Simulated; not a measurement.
# interstitial B in Si: molecular dynamics

Purpose: to see whether the interstitial stays in its void or moves on. The start is relaxed first. Runs: 170 steps of 1 fs under a Langevin thermostat at 1500 K; 70 steps of 1.5 fs at constant energy, with velocities drawn for 2100 K. The host cell (diamond) has 16 atoms; the extra atom is the last.

Program: an electronic-structure code. Level of theory: DFT PBE+D3(BJ), plane waves, PAW, scalar-relativistic, collinear spin. These are calculated values, not measurements.

## (1) The system as given

The cell holds 17 atoms (BSi16): a = 7.679 Å, b = 7.679 Å, c = 7.679 Å, α = 60.00°, β = 60.00°, γ = 60.00°.

Its coordinates follow in the input file.

## (2) Relaxing the start

input.yaml reads:

```yaml
accuracy: low
crystal:
  lattice:
    - [0.0, 5.43, 5.43]
    - [5.43, 0.0, 5.43]
    - [5.43, 5.43, 0.0]
  atoms:
    - { symbol: Si, position: [0.0, 0.0, 0.0] }
    - { symbol: Si, position: [0.125, 0.125, 0.125] }
    - { symbol: Si, position: [0.0, 0.0, 0.5] }
    - { symbol: Si, position: [0.125, 0.125, 0.625] }
    - { symbol: Si, position: [0.0, 0.5, 0.0] }
    - { symbol: Si, position: [0.125, 0.625, 0.125] }
    - { symbol: Si, position: [0.0, 0.5, 0.5] }
    - { symbol: Si, position: [0.125, 0.625, 0.625] }
    - { symbol: Si, position: [0.5, 0.0, 0.0] }
    - { symbol: Si, position: [0.625, 0.125, 0.125] }
    - { symbol: Si, position: [0.5, 0.0, 0.5] }
    - { symbol: Si, position: [0.625, 0.125, 0.625] }
    - { symbol: Si, position: [0.5, 0.5, 0.0] }
    - { symbol: Si, position: [0.625, 0.625, 0.125] }
    - { symbol: Si, position: [0.5, 0.5, 0.5] }
    - { symbol: Si, position: [0.625, 0.625, 0.625] }
    - { symbol: B, position: [0.8723773, 0.8836044, 0.3645814], spin: 1.0 }
magnetization:
  spin_polarized: true
basis:
  ecutwfc: 420.0
kpoints:
  mp_grid: { grid: [2, 2, 2] }
hamiltonian:
  xc: pbe
  dispersion: d3bj
  pseudopotentials: { kind: paw, paw: { folder: soft_1 } }
scf:
  occupations: { method: fermi_dirac, width: 0.05 }
  lower_state_search: "off"
relax:
  f_tol: 0.08
  max_steps: 25
  adjacent_minimum: "off"
output:
  write_density: true
  write_potential: true
  elf: true
  volumetric_format: npy
```

Run with:

```
$ dft run input.yaml --threads 1 --pin off --max-ram 3072MiB --backend cpu --events-out ev --progress --plain --runs-dir out
```

Standard output, shortened:

```text
Warning: RAYON_NUM_THREADS=1 ignored (pool sized by the plan → 1); use --threads N
[...]
Pseudopotentials: kind: paw
Pseudopotential: Si, paw, valence charge 4, recommended cutoff 420 eV (normal), <dir>
Pseudopotential: B, paw, valence charge 3, recommended cutoff 420 eV (normal), <dir>
Functional definition: PBE
[...]
Crystal: 17 atoms, lattice volume = 320.206 Å³
Basis set: ecut = 420 eV, 6231 PW (Γ), exchange–correlation on 108×108×108 points (8 copies of the dense FFT grid, shifted against one another)
Bands: 51, of which v1, the nominal top of the filled ones, is band 34 counted from 1 (33 counted from 0)
Symmetry: 1 space group operations
Space group: P1 (ITA 1), of the structure as read, at distance tolerance 6.8e-5 Å
Magnetic group: BNS 1.1 (UNI 1), of the structure as read, at distance tolerance 6.8e-5 Å
k-points: 8
[...]
WARN: the starting moments were not kept: the SCF closed with an absolute magnetisation of 6.9e-4 μB, where they sum to 1 μB in size (1 site). That is at most 0.1 of that sum. Measured as dr2_m measures the in/out step, that magnetisation stands 2.0e-8 eV from none, at or under the [...]
relax step   1: F+E_penalty+E_count = -10329.28420587 eV  Δ(F+E_penalty+E_count) = +0.000e0 eV  max|allowed force component| = 3.647e-1 eV/Å  Δτ_max = 0.0000 Å  (13 SCF iters, dr2 threshold 1.00e-4 eV, accepted)
[...]
relax step   2: F+E_penalty+E_count = -10329.33929903 eV  Δ(F+E_penalty+E_count) = -5.509e-2 eV  max|allowed force component| = 1.608e-1 eV/Å  Δτ_max = 0.0334 Å  (6 SCF iters, dr2 threshold 8.31e-6 eV, accepted)
[...]
relax step   3: F+E_penalty+E_count = -10329.35547515 eV  Δ(F+E_penalty+E_count) = -1.618e-2 eV  max|allowed force component| = 3.383e-2 eV/Å  Δτ_max = 0.0339 Å  (7 SCF iters, accepted)
[...]
spin=Collinear: Resta preconditioning applied to the charge; magnetization (m = ρ↑ − ρ↓) channel mixes plain (no charge-response kernel on spin).
```

## (3) More of the same log: start relaxed

Output, continued:

```text
the starting moments were not kept: the SCF closed with an absolute magnetisation of 9.9e-6 μB, where they sum to 1 μB in size (1 site). That is at most 0.1 of that sum. Measured as dr2_m measures the in/out step, that magnetisation stands 5.9e-12 eV from none, at or under the dr2_threshold of 1.0e-7 eV: it is no larger than a step whose dr2_m would equal this threshold.
relax step   4: F+E_penalty+E_count = -10329.35616849 eV  Δ(F+E_penalty+E_count) = -6.933e-4 eV  max|allowed force component| = 3.807e-2 eV/Å  Δτ_max = 0.0080 Å  (7 SCF iters, accepted)
preconditioner: auto → Resta (q_TF=auto, 2.102 Å⁻¹)  ε∞=5.6  [insulator: Δε(μ)=0.156 eV  Ē_g=7.956 eV  σ=0.050 eV  W_gap=0.65  n_scr=58 (ndim 8)  ℏωp=17.0 eV  f_vac=0.000  D(μ)=2.21/eV (n_scr^D=8)  ε∞_Penn≈5.6]
spin=Collinear: Resta preconditioning applied to the charge; magnetization (m = ρ↑ − ρ↓) channel mixes plain (no charge-response kernel on spin).
the starting moments were not kept: the SCF closed with an absolute magnetisation of 7.1e-6 μB, where they sum to 1 μB in size (1 site). That is at most 0.1 of that sum. Measured as dr2_m measures the in/out step, that magnetisation stands 2.3e-12 eV from none, at or under the dr2_threshold of 1.0e-7 eV: it is no larger than a step whose dr2_m would equal this threshold.
relax step   5: F+E_penalty+E_count = -10329.35697133 eV  Δ(F+E_penalty+E_count) = -8.028e-4 eV  max|allowed force component| = 4.402e-2 eV/Å  Δτ_max = 0.0138 Å  (8 SCF iters, accepted)
preconditioner: auto → Kerker (q_TF=auto, 2.102 Å⁻¹)  [metal: Δε(μ)=0.091 eV  Ē_g=7.956 eV  σ=0.050 eV  W_gap=0.42  n_scr=58 (ndim 8)  ℏωp=17.0 eV  f_vac=0.000  D(μ)=2.57/eV (n_scr^D=14)]
spin=Collinear: Kerker preconditioning applied to the charge; magnetization (m = ρ↑ − ρ↓) channel mixes plain (no charge-response kernel on spin).
the starting moments were not kept: the SCF closed with an absolute magnetisation of 1.9e-5 μB, where they sum to 1 μB in size (1 site). That is at most 0.1 of that sum. Measured as dr2_m measures the in/out step, that magnetisation stands 2.2e-11 eV from none, at or under the dr2_threshold of 1.0e-7 eV: it is no larger than a step whose dr2_m would equal this threshold.
relax step   6: F+E_penalty+E_count = -10329.38021725 eV  Δ(F+E_penalty+E_count) = -2.325e-2 eV  max|allowed force component| = 1.621e-1 eV/Å  Δτ_max = 0.1958 Å  (10 SCF iters, accepted)
preconditioner: auto → Kerker (q_TF=auto, 2.102 Å⁻¹)  [metal: Δε(μ)=0.057 eV  Ē_g=7.963 eV  σ=0.050 eV  W_gap=0.26  n_scr=58 (ndim 8)  ℏωp=17.0 eV  f_vac=0.000  D(μ)=3.66/eV (n_scr^D=14)]
spin=Collinear: Kerker preconditioning applied to the charge; magnetization (m = ρ↑ − ρ↓) channel mixes plain (no charge-response kernel on spin).
the starting moments were not kept: the SCF closed with an absolute magnetisation of 3.4e-4 μB, where they sum to 1 μB in size (1 site). That is at most 0.1 of that sum. Measured as dr2_m measures the in/out step, that magnetisation stands 6.9e-9 eV from none, at or under the dr2_threshold of 2.6e-5 eV: it is no larger than a step whose dr2_m would equal this threshold.
relax step   7: F+E_penalty+E_count = -10329.38551800 eV  Δ(F+E_penalty+E_count) = -5.301e-3 eV  max|allowed force component| = 5.281e-1 eV/Å  Δτ_max = 0.1950 Å  (7 SCF iters, dr2 threshold 2.63e-5 eV, accepted)
preconditioner: auto → Resta (q_TF=auto, 2.102 Å⁻¹)  ε∞=5.5  [insulator: Δε(μ)=0.251 eV  Ē_g=7.972 eV  σ=0.050 eV  W_gap=0.56  n_scr=58 (ndim 8)  ℏωp=17.0 eV  f_vac=0.000  D(μ)=3.86/eV (n_scr^D=14)  ε∞_Penn≈5.5]
spin=Collinear: Resta preconditioning applied to the charge; magnetization (m = ρ↑ − ρ↓) channel mixes plain (no charge-response kernel on spin).
the starting moments were not kept: the SCF closed with an absolute magnetisation of 7.4e-4 μB, where they sum to 1 μB in size (1 site). That is at most 0.1 of that sum. Measured as dr2_m measures the in/out step, that magnetisation stands 3.3e-8 eV from none, at or under the dr2_threshold of 1.0e-4 eV: it is no larger than a step whose dr2_m would equal this threshold.
relax step   8: F+E_penalty+E_count = -10329.41178214 eV  Δ(F+E_penalty+E_count) = -2.626e-2 eV  max|allowed force component| = 1.224e-1 eV/Å  Δτ_max = 0.0833 Å  (7 SCF iters, dr2 threshold 1.00e-4 eV, accepted)
preconditioner: auto → Resta (q_TF=auto, 2.102 Å⁻¹)  ε∞=5.5  [insulator: Δε(μ)=0.243 eV  Ē_g=7.980 eV  σ=0.050 eV  W_gap=0.52  n_scr=58 (ndim 8)  ℏωp=17.0 eV  f_vac=0.000  D(μ)=3.25/eV (n_scr^D=14)  ε∞_Penn≈5.5]
spin=Collinear: Resta preconditioning applied to the charge; magnetization (m = ρ↑ − ρ↓) channel mixes plain (no charge-response kernel on spin).
the starting moments were not kept: the SCF closed with an absolute magnetisation of 1.8e-5 μB, where they sum to 1 μB in size (1 site). That is at most 0.1 of that sum. Measured as dr2_m measures the in/out step, that magnetisation stands 1.1e-11 eV from none, at or under the dr2_threshold of 1.0e-7 eV: it is no larger than a step whose dr2_m would equal this threshold.
relax step   9: F+E_penalty+E_count = -10329.43094021 eV  Δ(F+E_penalty+E_count) = -1.916e-2 eV  max|allowed force component| = 7.921e-2 eV/Å  Δτ_max = 0.1324 Å  (10 SCF iters, accepted)
NSCF: frozen V_eff on 8 k-points
the band table was solved once a step of the walk had ended and its energy, with any forces and stress, was formed, with the checks that follow a solve (5288 applications of the Hamiltonian). They found nothing against the state; the energy, forces and stress were not computed again (output.eigenvalues in the input reference)
Magnetization: 0.0000 μB (33.5000 up, 33.5000 down)
Absolute magnetization: 0.0000 μB (∫|ρ↑−ρ↓|, with the PAW one-centre terms)
Spin contamination: 0.0000 ħ² per cell (⟨S²⟩ above its minimum at these occupations)
Per-site moments (μB) at R_I (Å): [(-6.525756981039027e-8, 0.8604113411554952), (3.1691851663074994e-7, 0.9621478775377444), (-1.9548807540380775e-8, 0.9621478775377444), (5.365934536728397e-7, 0.9762109701404894), (-9.756369979273949e-8, 0.9642061739242316), (1.6242497703436968e-7, 0.9624956997245626), (-2.973079108135686e-8, 0.9624956997245626), (5.961992230541169e-8, 0.9633813068296256), (1.639825032721348e-7, 0.9645150979632876), (6.337642734110611e-7, 0.8968478687090448), (-7.843423156020021e-8, 0.8631651800520534), (3.100892130240575e-7, 0.9626622948469692), (-1.8997744735424773e-8, 0.9620061998877905), (3.007248570193346e-8, 0.968156662915722), (-9.714359472111325e-8, 0.963812108685767), (1.61912722192426e-7, 0.9625653477877424), (2.2054719504347045e-6, 0.8604113411554952)]
Free energy (F): -10329.430940 eV
Harris-Foulkes:  -10329.430940 eV  (|F-HF|=1.09e-11)
Internal energy: -10329.402367 eV  (E = F + TS)
E sigma→0 (E₀):  -10329.416654 eV
Entropy (-TS):   -0.028573 eV (-1.681 meV/atom)
Fermi energy:    6.898324 eV
--- Per-component energies (eV) ---
[...]
  E_band       = 95.359094
  E_kinetic    = 700.862603
  E_local      = -428.545471  (includes V_loc(G=0)·N_el)
  E_nonlocal   = 375.037626
  E_hartree    = 139.435499
  E_xc         = -935.980362
  E_vxc        = -802.534465  (∫ρ·V_xc dr)
  E_paw        = -8263.581865  (= ΣΔE_a)
  E_vpaw       = -28.332826  (= ΣTr[D̂ρ^β])
  E_aug_tail   = 0.000605  (compensation charges beyond the density's cutoff)
  E_ewald      = -1911.287155
  E_disp       = -5.343847  (pairwise vdW)
  E_smearing   = -0.028573  (= −TS)
  E_closure    = 0.000000  (closes the sum)
  Σ components = -10329.430940   (vs F -10329.430940, Δ=0.00e0)
--- Forces (eV/Å), atoms counted from 1 ---
  atom   1  Si    -0.01967474     0.01569753     0.00734752
  atom   2  Si    -0.02027573    -0.01034808     0.02983470
  atom   3  Si     0.00854935     0.03232775    -0.00623560
  atom   4  Si     0.01845054    -0.04332387     0.03152919
  atom   5  Si     0.03610464     0.00024667    -0.02048966
  atom   6  Si    -0.02398479     0.00325788     0.02584491
  atom   7  Si    -0.01575183     0.02461650    -0.01546002
  atom   8  Si    -0.00365727    -0.02685715    -0.00900254
  atom   9  Si     0.01374053     0.07920901    -0.00388157
  atom  10  Si    -0.01323050    -0.07411731     0.01369517
  atom  11  Si     0.03207033     0.02450493    -0.02465788
  atom  12  Si     0.00688175    -0.01053204    -0.00999379
  atom  13  Si    -0.00319894     0.04927740    -0.00920251
  atom  14  Si     0.00182828    -0.00176756    -0.00615764
  atom  15  Si    -0.03095588    -0.01008967     0.04153029
  atom  16  Si     0.01629105     0.01394252    -0.02634544
  atom  17  B     -0.00318673    -0.06604536    -0.01835549
  max |Σ_I F_I| component: 8.41e-7 eV/Å
--- Band table (eV; the first three rows and the last of 16) ---
  k-point 0 ↑: bands = ["-5.8727", "-3.7916", "-3.4586", "-3.2679", "-3.1763", "-2.0611", "-1.6487", "-1.5036", "-1.4271", "-1.3958", "-1.3667", "-1.0344", "-0.5538", "-0.4988", "-0.4758", "2.7526", "2.9781", "3.1877", "3.5970", "3.6036", "3.6206", "4.3273", "4.7647", "4.8040", "5.1118", "5.2492", "5.2515", "5.2676", "5.2927", "5.3172", "6.0902", "6.3349", "6.3630", "6.6345", "7.0388", "7.0552", "7.1668", "7.2939", "7.4017", "7.8245", "7.8695", "7.9166", "8.3646", "8.3768", "8.7592", "9.0139", "9.2387", "9.3470", "9.6842", "9.7355", "9.7705"]
  k-point 1 ↑: bands = ["-5.3660", "-4.7501", "-3.5164", "-3.0757", "-2.9224", "-2.8005", "-2.7956", "-2.6822", "-0.5235", "-0.4055", "0.0098", "0.0221", "0.1047", "0.1530", "1.3244", "2.2643", "2.3866", "2.5651", "2.6251", "2.9057", "2.9302", "2.9584", "3.8473", "3.8643", "4.1439", "4.2193", "4.2596", "4.3122", "5.4463", "5.5807", "5.6758", "5.7015", "5.8649", "6.6650", "7.3501", "7.9176", "7.9966", "8.0656", "8.2816", "8.4725", "9.1865", "9.2442", "9.7128", "9.8899", "9.9375", "10.0025", "10.4455", "10.5850", "10.8390", "10.9515", "11.0827"]
  k-point 2 ↑: bands = ["-5.3949", "-4.7202", "-3.3413", "-3.2269", "-2.9433", "-2.7932", "-2.7862", "-2.6454", "-1.0124", "-0.0687", "-0.0224", "0.0291", "0.0849", "0.1100", "1.7211", "2.3201", "2.5150", "2.5505", "2.7245", "2.8554", "2.8879", "2.9473", "3.5933", "3.6599", "4.2379", "4.2515", "4.2569", "4.2666", "5.4226", "5.5266", "5.6229", "5.6880", "5.7096", "7.0937", "7.5097", "7.9253", "7.9882", "8.0090", "8.3282", "8.4431", "8.4603", "9.0347", "9.1492", "9.9857", "9.9954", "10.4184", "10.7936", "10.8758", "10.9321", "10.9663", "11.2315"]
  k-point 7 ↓: bands = ["-5.3859", "-4.7313", "-3.3688", "-3.2281", "-2.9331", "-2.7929", "-2.7777", "-2.6494", "-0.9139", "-0.0944", "-0.0112", "-0.0016", "0.0840", "0.1105", "1.6136", "2.3217", "2.4479", "2.5694", "2.7017", "2.8676", "2.8965", "2.9598", "3.6614", "3.7340", "4.2131", "4.2321", "4.2531", "4.2713", "5.3991", "5.5750", "5.6523", "5.7045", "5.7120", "7.0287", "7.4019", "7.9261", "7.9810", "8.0108", "8.3250", "8.4618", "8.5498", "9.1913", "9.2813", "9.9765", "9.9841", "10.3352", "10.7253", "10.8782", "10.9223", "10.9511", "11.1446"]
--- Relaxed structure (9 steps of the walk, 9 accepted, 0 SCFs on fresh bases) ---
  F+E_penalty+E_count = -10329.43094021 eV   max|allowed force component| = 7.921e-2 eV/Å
  atoms:
    - { symbol: Si, position: [0.012876247699493193, -0.008151921066687884, 0.0014836555543363693] }
    - { symbol: Si, position: [0.13027617200203737, 0.12357860392455414, 0.12639719815530012] }
    - { symbol: Si, position: [-0.002076264306529029, -0.0062587583143011265, 0.4980853437049771] }
    - { symbol: Si, position: [0.12051001939789685, 0.12844362428301548, 0.6188588287252946] }
    - { symbol: Si, position: [0.0053756534932838385, 0.4963727800067883, 0.0007311056898035573] }
    - { symbol: Si, position: [0.13044906073986526, 0.6179721574465113, 0.12724050592890573] }
    - { symbol: Si, position: [-0.0008094071147276005, 0.5057200029541391, 0.4991680202041631] }
    - { symbol: Si, position: [0.12754329478833287, 0.6214396708482663, 0.6275900473356403] }
    - { symbol: Si, position: [0.5045111607981647, -0.0061802520393676175, 0.004543564562246305] }
    - { symbol: Si, position: [0.6246216479902068, 0.12683315489516397, 0.1242243780027808] }
    - { symbol: Si, position: [0.503736966692176, -0.00803676015482746, 0.511136986518097] }
    - { symbol: Si, position: [0.6260627915543215, 0.12400660252984558, 0.6307235989841025] }
    - { symbol: Si, position: [0.5043077447343447, 0.4986991272060603, 0.004086535572433214] }
    - { symbol: Si, position: [0.6310993998386829, 0.6191478289332226, 0.13127217468613028] }
    - { symbol: Si, position: [0.5005972244921792, 0.49664865037610767, 0.5057328349318297] }
    - { symbol: Si, position: [0.6272206271348946, 0.6184491705366642, 0.6303072174870635] }
    - { symbol: B, position: [0.8260749600653768, 0.9349207176348456, 0.32299940395689664] }
```

Wall time 2.8 min (1 thread of Arm Neoverse V2, shared host); peak memory 0.67 GiB.

Relaxation path:

```csv
step,energy from step 1 (eV/cell),largest force component (eV/Å)
1,0.0000,0.3647
2,-0.0551,0.1608
3,-0.0713,0.0338
4,-0.0720,0.0381
5,-0.0728,0.0440
6,-0.0960,0.1621
7,-0.1013,0.5281
8,-0.1276,0.1224
9,-0.1467,0.0792
```

Step 1 is the start.

Largest move: B17, 0.48 Å.

## (4) Run 1

170 steps of 1 fs under a Langevin thermostat at 1500 K, from the relaxed start.

input.yaml reads:

```yaml
accuracy: low
crystal:
  lattice:
    - [0.0, 5.43, 5.43]
    - [5.43, 0.0, 5.43]
    - [5.43, 5.43, 0.0]
  atoms:
    - { symbol: Si, position: [0.01287625, -0.00815192, 0.00148366] }
    - { symbol: Si, position: [0.13027617, 0.1235786, 0.1263972] }
    - { symbol: Si, position: [-0.00207626, -0.00625876, 0.49808534] }
    - { symbol: Si, position: [0.12051002, 0.12844362, 0.61885883] }
    - { symbol: Si, position: [0.00537565, 0.49637278, 0.00073111] }
    - { symbol: Si, position: [0.13044906, 0.61797216, 0.12724051] }
    - { symbol: Si, position: [-0.00080941, 0.50572, 0.49916802] }
    - { symbol: Si, position: [0.12754329, 0.62143967, 0.62759005] }
    - { symbol: Si, position: [0.50451116, -0.00618025, 0.00454356] }
    - { symbol: Si, position: [0.62462165, 0.12683315, 0.12422438] }
    - { symbol: Si, position: [0.50373697, -0.00803676, 0.51113699] }
    - { symbol: Si, position: [0.62606279, 0.1240066, 0.6307236] }
    - { symbol: Si, position: [0.50430774, 0.49869913, 0.00408654] }
    - { symbol: Si, position: [0.6310994, 0.61914783, 0.13127217] }
    - { symbol: Si, position: [0.50059722, 0.49664865, 0.50573283] }
    - { symbol: Si, position: [0.62722063, 0.61844917, 0.63030722] }
    - { symbol: B, position: [0.82607496, 0.93492072, 0.3229994] }
magnetization:
  spin_polarized: true
basis:
  ecutwfc: 420.0
kpoints:
  mp_grid: { grid: [2, 2, 2] }
hamiltonian:
  xc: pbe
  dispersion: d3bj
  pseudopotentials: { kind: paw, paw: { folder: soft_1 } }
scf:
  occupations: { method: fermi_dirac, width: 0.05 }
  lower_state_search: "off"
md:
  timestep: 1
  n_steps: 170
  ensemble: nvt_langevin
  temperature: 1500.0
  initial_velocities: maxwell_boltzmann
  seed: 409202
  friction: 0.05
```

Run with:

```
$ dft run input.yaml --threads 1 --pin off --max-ram 3072MiB --backend cpu --events-out ev --progress --plain --runs-dir out
```

Standard output, shortened:

```text
Warning: md: disabling space-group detection — thermal motion breaks the input geometry's symmetry, so no spatial operation reduces the k-mesh or symmetrises the density; time reversal is kept, so that k and −k are solved as one point where they differ and the mesh holds both, and exact [...]
Warning: RAYON_NUM_THREADS=1 ignored (pool sized by the plan → 1); use --threads N
[...]
[... 4 set-up lines as earlier in the session ...]
[...]
md step     4: t =     4.00 fs  T =  1684.2 K  F+E_penalty+E_count = -10329.24044938 eV  E_kin = 3.700825 eV  (6 SCF iters, 3 dispersion substeps)
[...]
md step     6: t =     6.00 fs  T =  1158.8 K  F+E_penalty+E_count = -10329.03792551 eV  E_kin = 2.546280 eV  (6 SCF iters, 3 dispersion substeps)
[...]
md step     8: t =     8.00 fs  T =  1081.1 K  F+E_penalty+E_count = -10328.82038078 eV  E_kin = 2.375678 eV  (6 SCF iters, 3 dispersion substeps)
md step     9: t =     9.00 fs  T =  1161.9 K  F+E_penalty+E_count = -10328.70005090 eV  E_kin = 2.553290 eV  (6 SCF iters, 3 dispersion substeps)
md step    10: t =    10.00 fs  T =  1103.5 K  F+E_penalty+E_count = -10328.56946605 eV  E_kin = 2.424898 eV  (6 SCF iters, 3 dispersion substeps)
```

## (5) The output, continued: dynamics from the start

Output, continued, shortened:

```text
md step    11: t =    11.00 fs  T =   907.0 K  F+E_penalty+E_count = -10328.43943818 eV  E_kin = 1.993113 eV  (6 SCF iters, 3 dispersion substeps)
[...]
md step    24: t =    24.00 fs  T =  1351.8 K  F+E_penalty+E_count = -10327.50507474 eV  E_kin = 2.970567 eV  (6 SCF iters, 3 dispersion substeps)
[...]
md step    37: t =    37.00 fs  T =  1204.1 K  F+E_penalty+E_count = -10327.31769131 eV  E_kin = 2.645834 eV  (6 SCF iters, 3 dispersion substeps)
[...]
WARN: dispersion: an atom stands within reach of a switch of its C6 between two reference coordination numbers of its element: through that C6 alone, e_disp changes by 0.025 eV or more while the distances to its neighbours run over a stretch of 0.05 Å that contains this geometry (sites [...]
--- Forces (eV/Å), atoms counted from 1 ---
  atom   1  Si     1.25501958     0.06329152    -0.47846700
  atom   2  Si    -0.54402859     0.25495269     0.62212920
  atom   3  Si    -0.14539269     0.28909319     0.23035781
  atom   4  Si    -0.56829131    -0.14094420    -0.22404326
  atom   5  Si    -0.36117472     0.25817224     0.19223363
  atom   6  Si     0.13946766     0.08903659    -0.89941316
  atom   7  Si     0.07281774    -1.96054172    -1.29423988
  atom   8  Si     0.31720660     0.77022893     1.91206040
[...]
--- MD trajectory: 170 steps, t = 0.0 → 170.0 fs ---
  final state: T = 1832.0 K   F+E_penalty+E_count = -10326.69077017 eV   E_kin = 4.025675 eV
```

It took 15 min on 1 thread of Arm Neoverse V2, shared host; peak memory 0.62 GiB.

(Part 1 of 3 ends here.)
